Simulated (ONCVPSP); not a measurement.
# Tantalum: generating and testing an ONCV potential

Do these settings give a usable potential? It is generated, then checked for transferability, scattering, ghosts and hardness.

Program: ONCVPSP 4.0.1. Reference atom: PBE, scalar-relativistic, spherical and spin-unpolarised. All values are calculated.

### Step 1. Settings

The settings as typed:

```
element                 : tantalum (Ta, Z = 73)
type                    : optimised norm-conserving Vanderbilt (ONCV)
frozen core             : [Kr] 4d10 4f14 5s2
valence charge          : 11
reference configuration : 5p6 5d4 6s1
partial waves           : 6s: rc 2.30 bohr, ncon 4, nbas 8, qcut 2.5 1/bohr, 2 projectors, debl 2.5 Ha; 5p: rc 1.55 bohr, ncon 4, nbas 8, qcut 9.8 1/bohr, 3 projectors, debl 1.7 Ha; 5d: rc 2.00 bohr, ncon 4, nbas 7, qcut 4.3 1/bohr, 1 projector
local potential         : polynomial inside 1.10 bohr (lpopt 5, dvloc0 -1 Ha)
core correction         : not asked for
```

The nodes and maxima of the atom's own shells, from an earlier all-electron run, set the scale for the radii.

All-electron outer shells of the reference configuration (PBE, scalar-relativistic, ld1.x):

| shell | level (eV) | outermost node (bohr) | outermost maximum (bohr) |
| --- | --- | --- | --- |
| 5p | -37.84 | 0.58 | 1.13 |
| 4f | -23.01 | – | 0.44 |
| 6s | -4.96 | 1.33 | 2.81 |
| 5d | -2.64 | 0.65 | 1.60 |
| 6p | -1.21 | 1.61 | 4.09 |

### Step 2. The generation run

The input, Ta.dat:

```
# ATOM AND REFERENCE CONFIGURATION
# atsym  z   nc   nv     iexc    psfile
  Ta 73.00   11    3        4      upf
#
#   n    l    f
    1    0    2.00
    2    0    2.00
    2    1    6.00
    3    0    2.00
    3    1    6.00
    3    2   10.00
    4    0    2.00
    4    1    6.00
    4    2   10.00
    4    3   14.00
    5    0    2.00
    5    1    6.00
    5    2    4.00
    6    0    1.00
#
# PSEUDOPOTENTIAL AND OPTIMIZATION
# lmax
    2
#
#   l,   rc,      ep,       ncon, nbas, qcut
    0    2.30    0.00    4    8    2.50
    1    1.55    0.00    4    8    9.80
    2    2.00    0.00    4    7    4.30
#
# LOCAL POTENTIAL
# lloc, lpopt,  rc(5),   dvloc0
    4    5    1.10   -1.00
#
# VANDERBILT-KLEINMAN-BYLANDER PROJECTORs
# l, nproj, debl
    0    2    2.50
    1    3    1.70
    2    1    0.90
#
# MODEL CORE CHARGE
# icmod, fcfact, rcfact
    0    0.00    0.00
#
# LOG DERIVATIVE ANALYSIS
# epsh1, epsh2, depsh
   -3.00    5.00    0.02
#
# OUTPUT GRID
# rlmax, drl
    6.00    0.01
#
# TEST CONFIGURATIONS
# ncnf
    4
# nvcnf
#   n    l    f
    3
    5    1    6.00
    5    2    3.00
    6    0    2.00
#
    3
    5    1    6.00
    5    2    3.00
    6    0    1.00
#
    3
    5    1    6.00
    5    2    3.00
    6    0    0.00
#
    4
    5    1    6.00
    5    2    2.00
    6    0    2.00
    6    1    1.00
#
```

Started as:

```console
oncvpsp.x < Ta.dat > Ta.out
```

What the program wrote to Ta.out (without the consistency checks and plot data):

```text
ONCVPSP  (Optimized Norm-Conservinng Vanderbilt PSeudopotential)
scalar-relativistic version 4.0.1

#   n    l    f        energy (Ha)
    1    0    2.00    -2.4758213E+03
    2    0    2.00    -4.2531521E+02
    2    1    6.00    -3.7267606E+02
    3    0    2.00    -9.7385456E+01
    3    1    6.00    -8.1731637E+01
    3    2   10.00    -6.3478608E+01
    4    0    2.00    -1.9806326E+01
    4    1    6.00    -1.4672208E+01
    4    2   10.00    -8.1033103E+00
    4    3   14.00    -8.4565975E-01
    5    0    2.00    -2.6209087E+00
    5    1    6.00    -1.3906759E+00
    5    2    4.00    -9.7190007E-02
    6    0    1.00    -1.8241977E-01

Reference configufation results
  iterations    31
  all-electron total energy (Ha)   -1.56044822D+04

Begin loop to  construct optimized pseudo wave functions
and semi-local pseudopoentials for all angular momenta

   Wellstate for l =  0  n =  8
     eigenvalue =   2.3176
     asymptotic potential =   2.8176
     half-point radius =  4.2138

Calculating optimized projector #   1

 for l=   0

    Fraction of norm inside rc  0.176493
    Optimizing pswf for qcut=   2.50 a_B^-1,  ecut=   3.12 Ha
    Residual kinetic energy error=  6.86D-04 Ha

    Energy error per electron        Cutoff
         Ha          eV             Ha
         0.01000     0.27211        1.71
         0.00100     0.02721        2.92
         0.00010     0.00272       25.99
         0.00001     0.00027       34.32

Calculating optimized projector #   2

 for l=   0

    Fraction of norm inside rc  0.138229
    Optimizing pswf for qcut=   2.50 a_B^-1,  ecut=   3.12 Ha
    Residual kinetic energy error=  1.83D-01 Ha

    Energy error per electron        Cutoff
         Ha          eV             Ha
         0.01000     0.27211       13.03
         0.00100     0.02721       40.98
         0.00010     0.00272       47.91
         0.00001     0.00027       68.55

   Wellstate for l =  1  n =  6
     eigenvalue =   0.3093
     asymptotic potential =   0.8093
     half-point radius =  3.5984

   Wellstate for l =  1  n =  7
     eigenvalue =   2.0093
     asymptotic potential =   2.5093
     half-point radius =  3.3815

Calculating optimized projector #   1

 for l=   1

    Fraction of norm inside rc  0.749018
    Optimizing pswf for qcut=   9.81 a_B^-1,  ecut=  48.12 Ha
    Residual kinetic energy error=  7.17D-08 Ha

    Energy error per electron        Cutoff
         Ha          eV             Ha
         0.01000     0.27211       22.11
         0.00100     0.02721       29.84
         0.00010     0.00272       35.73
         0.00001     0.00027       40.39

Calculating optimized projector #   2

 for l=   1

    Fraction of norm inside rc  0.083586
    Optimizing pswf for qcut=   9.81 a_B^-1,  ecut=  48.12 Ha
    Residual kinetic energy error=  4.13D-08 Ha

    Energy error per electron        Cutoff
         Ha          eV             Ha
         0.01000     0.27211       17.32
         0.00100     0.02721       27.08
         0.00010     0.00272       33.83
         0.00001     0.00027       39.28

Calculating optimized projector #   3

 for l=   1

    Fraction of norm inside rc  0.070307
    Optimizing pswf for qcut=   9.81 a_B^-1,  ecut=  48.12 Ha
    Residual kinetic energy error=  1.73D-07 Ha

    Energy error per electron        Cutoff
         Ha          eV             Ha
         0.01000     0.27211       20.40
         0.00100     0.02721       29.39
         0.00010     0.00272       35.96
         0.00001     0.00027       40.82

Calculating optimized projector #   1

 for l=   2

    Fraction of norm inside rc  0.453124
    Optimizing pswf for qcut=   4.31 a_B^-1,  ecut=   9.27 Ha
    Residual kinetic energy error=  6.63D-03 Ha

    Energy error per electron        Cutoff
         Ha          eV             Ha
         0.01000     0.27211        8.70
         0.00100     0.02721       20.24
         0.00010     0.00272       40.17
         0.00001     0.00027       46.79

Construct Vanderbilt / Kleinmman-Bylander projectors

B matrix Hermiticity error, ll=   0
   1   2   -1.3320E-04

  Orthonormal projector coefficients  1.1606E+01  1.5331E+00

B matrix Hermiticity error, ll=   1
   1   2    2.3420E-04
   1   3   -4.8028E-04
   2   3    1.1130E-04

  Orthonormal projector coefficients  1.5601E+01  2.4037E+00  1.0466E-01

Pseudoatom total energy  -37.742622

Diagnostic tests using Vanderbilt-Kleinman-Bylander pseudopotentials
  1 or more projectors used as specified by nproj input data

   l    rcore       rmatch      e in        delta e   norm test  slope test

   0   2.3128641   2.3830877  -0.1824198   0.0000001   1.0000157   1.0000114
   0   2.3128641   2.3830877   2.3175802   0.0000032   0.9987375   0.9987375

   1   1.5584160   1.6057329  -1.3906759  -0.0000071   1.0001503   1.0001696
   1   1.5584160   1.6057329   0.3093241   0.0000081   1.0003636   1.0003636
   1   1.5584160   1.6057329   2.0093241   0.0000528   1.0004573   1.0004573

   2   2.0035426   2.0643745  -0.0971900   0.0000007   1.0000018   1.0000031

 Testing for bound ghosts
   n   l    E NL Schr. Eq   E Basis Diag.   E Cutoff

       0                       -6.549436     48.51  WARNING - GHOST(-)
   1   0       -0.182420       -0.173473     48.51

   2   1       -1.390683       -1.390580    162.83

   3   2       -0.097189       -0.089449     45.70

 Testing for highly-localized positive-energy ghosts
       l    <radius>/rc     E Basis Diag.   E Cutoff

       0        0.354838        2.230247     48.51  WARNING - GHOST(+)

       1        0.758537       14.850999    162.83  WARNING - GHOST(+)

Test configuration 0

   n   l     f        eae           eps        diff
   1   0  2.0000-2475.82130121
   2   0  2.0000 -425.31521375
   2   1  6.0000 -372.67606001
   3   0  2.0000  -97.38545634
   3   1  6.0000  -81.73163657
   3   2 10.0000  -63.47860794
   4   0  2.0000  -19.80632628
   4   1  6.0000  -14.67220791
   4   2 10.0000   -8.10331034
   4   3 14.0000   -0.84565975
   5   0  2.0000   -2.62090868
   5   1  6.0000   -1.39067586   -1.39068300   -7.15D-06
   5   2  4.0000   -0.09719001   -0.09718927    7.41D-07
   6   0  1.0000   -0.18241977   -0.18241963    1.43D-07

    Total energies and differences
      AE_ref= -1.56044822D+04  AE_tst= -1.56044822D+04  dif=  0.00D+00
      PS_ref= -3.77426217D+01  PS_tst= -3.77426217D+01  dif= -2.13D-14
      PSP excitation error=  2.13D-14

Test configuration 1

   n   l     f        eae           eps        diff
   1   0  2.0000-2475.88045401
   2   0  2.0000 -425.37754144
   2   1  6.0000 -372.73829328
   3   0  2.0000  -97.44699169
   3   1  6.0000  -81.79317025
   3   2 10.0000  -63.54042099
   4   0  2.0000  -19.86799041
   4   1  6.0000  -14.73402809
   4   2 10.0000   -8.16546463
   4   3 14.0000   -0.90786717
   5   0  2.0000   -2.68280139
   5   1  6.0000   -1.44789044   -1.45203797   -4.15D-03
   5   2  3.0000   -0.13196212   -0.13266608   -7.04D-04
   6   0  2.0000   -0.20000968   -0.19944265    5.67D-04

    Total energies and differences
      AE_ref= -1.56044822D+04  AE_tst= -1.56045591D+04  dif= -7.69D-02
      PS_ref= -3.77426217D+01  PS_tst= -3.78191445D+01  dif= -7.65D-02
      PSP excitation error= -4.26D-04

Test configuration 2

   n   l     f        eae           eps        diff
   1   0  2.0000-2476.14704793
   2   0  2.0000 -425.64233993
   2   1  6.0000 -373.00315223
   3   0  2.0000  -97.71189400
   3   1  6.0000  -82.05807631
   3   2 10.0000  -63.80521892
   4   0  2.0000  -20.13295369
   4   1  6.0000  -14.99895064
   4   2 10.0000   -8.43025950
   4   3 14.0000   -1.17255225
   5   0  2.0000   -2.94752401
   5   1  6.0000   -1.71333955   -1.71502246   -1.68D-03
   5   2  3.0000   -0.38537274   -0.38549222   -1.19D-04
   6   0  1.0000   -0.42703163   -0.42647666    5.55D-04

    Total energies and differences
      AE_ref= -1.56044822D+04  AE_tst= -1.56042480D+04  dif=  2.34D-01
      PS_ref= -3.77426217D+01  PS_tst= -3.75083874D+01  dif=  2.34D-01
      PSP excitation error=  1.76D-06

Test configuration 3

   n   l     f        eae           eps        diff
   1   0  2.0000-2476.45735862
   2   0  2.0000 -425.95023915
   2   1  6.0000 -373.31114770
   3   0  2.0000  -98.01950689
   3   1  6.0000  -82.36569763
   3   2 10.0000  -64.11275572
   4   0  2.0000  -20.44065925
   4   1  6.0000  -15.30663254
   4   2 10.0000   -8.73780818
   4   3 14.0000   -1.47981005
   5   0  2.0000   -3.25430359
   5   1  6.0000   -2.01955083   -2.01790122    1.65D-03
   5   2  3.0000   -0.67295661   -0.67174085    1.22D-03

    Total energies and differences
      AE_ref= -1.56044822D+04  AE_tst= -1.56036977D+04  dif=  7.84D-01
      PS_ref= -3.77426217D+01  PS_tst= -3.69587577D+01  dif=  7.84D-01
      PSP excitation error=  5.97D-04

Test configuration 4

   n   l     f        eae           eps        diff
   1   0  2.0000-2476.01520464
   2   0  2.0000 -425.51541579
   2   1  6.0000 -372.87605602
   3   0  2.0000  -97.58357377
   3   1  6.0000  -81.92974949
   3   2 10.0000  -63.67736385
   4   0  2.0000  -20.00470450
   4   1  6.0000  -14.87091612
   4   2 10.0000   -8.30269162
   4   3 14.0000   -1.04488195
   5   0  2.0000   -2.81861024
   5   1  6.0000   -1.57719725   -1.58411805   -6.92D-03
   5   2  2.0000   -0.22636787   -0.22760537   -1.24D-03
   6   0  2.0000   -0.25779321   -0.25662326    1.17D-03
   6   1  1.0000   -0.08626110   -0.08660040   -3.39D-04

    Total energies and differences
      AE_ref= -1.56044822D+04  AE_tst= -1.56044494D+04  dif=  3.28D-02
      PS_ref= -3.77426217D+01  PS_tst= -3.77087584D+01  dif=  3.39D-02
      PSP excitation error= -1.08D-03
```

Wall time 4.6 s (1 thread of Intel Xeon 6975P-C, shared host).

All-electron and pseudo partial waves u(r) = r·R(r), from the program's wave files:

```
r (bohr)    6s AE   6s PS
   0.115  -0.0764  0.0015
   0.230   0.0012  0.0048
   0.345   0.1706  0.0110
   0.460   0.0992  0.0205
   0.575  -0.0679  0.0331
   0.690  -0.2056  0.0490
   0.805  -0.2732  0.0687
   0.920  -0.2744  0.0933
   1.035  -0.2263  0.1232
   1.150  -0.1475  0.1583
   1.265  -0.0531  0.1972
   1.380   0.0459  0.2381
   1.495   0.1421  0.2795
   1.610   0.2313  0.3209
   1.725   0.3110  0.3626
   1.840   0.3802  0.4052
   1.955   0.4389  0.4481
   2.070   0.4873  0.4895
   2.185   0.5263  0.5265
   2.300   0.5567  0.5567
   2.415   0.5793  0.5793
   2.530   0.5952  0.5952
   2.645   0.6050  0.6050
   2.760   0.6097  0.6097
   2.875   0.6098  0.6098
   2.990   0.6061  0.6061
```

### Step 3. Transferability, from the output's test configurations

Energies count from the reference configuration 5p6 5d4 6s1; the error is all-electron less pseudo.

```csv
valence configuration,charge,ΔE all-electron (eV),error AE − PS (meV)
5p6 5d3 6s2,0,-2.094,-12
5p6 5d3 6s1,+1,6.374,0.0
5p6 5d3 6s0,+2,21.346,+16
5p6 5d2 6s2 6p1,0,0.892,-29
```

### Step 4. Logarithmic derivatives

Taken from the files of the generation run. The phase is arctan(r·R′/R) of the radial function R, unwrapped, with energies in Ha. A pole is an energy at which the radial function vanishes at the test radius. The pseudo phase is shifted by a multiple of π to meet the all-electron one at the reference energy. Levels narrower than the energy grid can be missing from the poles. The last column is the largest difference on the grid between −0.5 and +0.5 Ha.

```tsv
channel	radius (bohr)	reference (Ha)	poles AE	poles PS	window around the reference with phases within 0.05 rad (Ha)	largest difference near zero (rad)
s	2.34	-0.18	-2.58, 2.08	2.05, 2.24	-2.1 to 2.2	0.006
p	1.58	-1.39	0.10	0.10	the whole range	0.000
d	2.03	-0.10	0.97	0.97	below 2.9	0.000
```

Phases (rad) along the scan:

```
E (Ha)    s AE    s PS    p AE    p PS
 -2.98   1.254  -1.800   0.732   0.732
 -2.54  -1.640  -1.828   0.260   0.260
 -2.10  -1.821  -1.867  -0.495  -0.495
 -1.66  -1.901  -1.927  -1.026  -1.026
 -1.22  -2.014  -2.032  -1.281  -1.281
 -0.78  -2.244  -2.256  -1.419  -1.419
 -0.34  -2.885  -2.887  -1.507  -1.507
  0.10  -3.920  -3.923  -1.571  -1.571
  0.54  -4.359  -4.366  -1.623  -1.623
  0.98  -4.532  -4.539  -1.669  -1.669
  1.42  -4.625  -4.630  -1.715  -1.715
  1.86  -4.687  -4.691  -1.765  -1.765
  2.30  -4.737  -7.878  -1.825  -1.825
  2.74  -4.785  -7.922  -1.901  -1.901
  3.18  -4.841  -7.968  -2.013  -2.013
  3.62  -4.921  -8.027  -2.193  -2.193
  4.06  -5.075  -8.118  -2.524  -2.524
  4.50  -5.561  -8.309  -3.100  -3.101
  4.94  -6.947  -8.962  -3.709  -3.709
```

### Step 5. Convergence and ghost test

From the same output: the cutoffs (Ha) at which the residual kinetic energy of the hardest occupied pseudo-wave falls to 1 and 0.1 mHa per electron are 30 Ha and 40 Ha.

The program's own ghost test: GHOST(-) flagged for s at -178.2 eV; GHOST(+) flagged for s at 60.7 eV, p at 404.1 eV.

Cutoff (Ha) at which the first wave of each channel reaches a given error (Ha per electron):

```
  error     s     p     d
1.0e-02   1.7  22.1   8.7
3.2e-03   2.3  26.3  10.8
1.0e-03   2.9  29.8  20.2
3.2e-04   8.3  32.8  35.6
1.0e-04  26.0  35.7  40.2
3.2e-05  31.2  38.1  43.2
1.0e-05  34.3  40.4  46.8
```

### Step 6. Outcome

| quantity | value |
| --- | --- |
| cutoffs for 1 and 0.1 mHa per electron, occupied waves | 30 Ha and 40 Ha |
| bound ghosts | s at -178.22 eV |
| GHOST(+) flags | s at 61 eV, p at 404 eV |
| largest test error (AE − PS) | -29 meV, for 5p6 5d2 6s2 6p1 |
| largest phase difference near zero energy, channels read | 0.006 rad |

What this shows: It has a bound ghost (s), a state that the atom doesn't have, and that rules the file out. By total energies transferability is fair: the largest error is 29 meV on 0.9 eV, for 5p6 5d2 6s2 6p1. By its cutoff, 30 Ha for the looser tolerance, it is of middling hardness. The 5p wave sets it; 5d needs 20 Ha. Near zero energy the phases of the channels with partial waves agree within 0.006 rad. The program also flags highly localised states, GHOST(+) (s, p). Note that the frozen 4f shell (-23 eV) lies no deeper than the valence 5p shell (-38 eV). These are tests on the free atom; a crystal test is still owed.
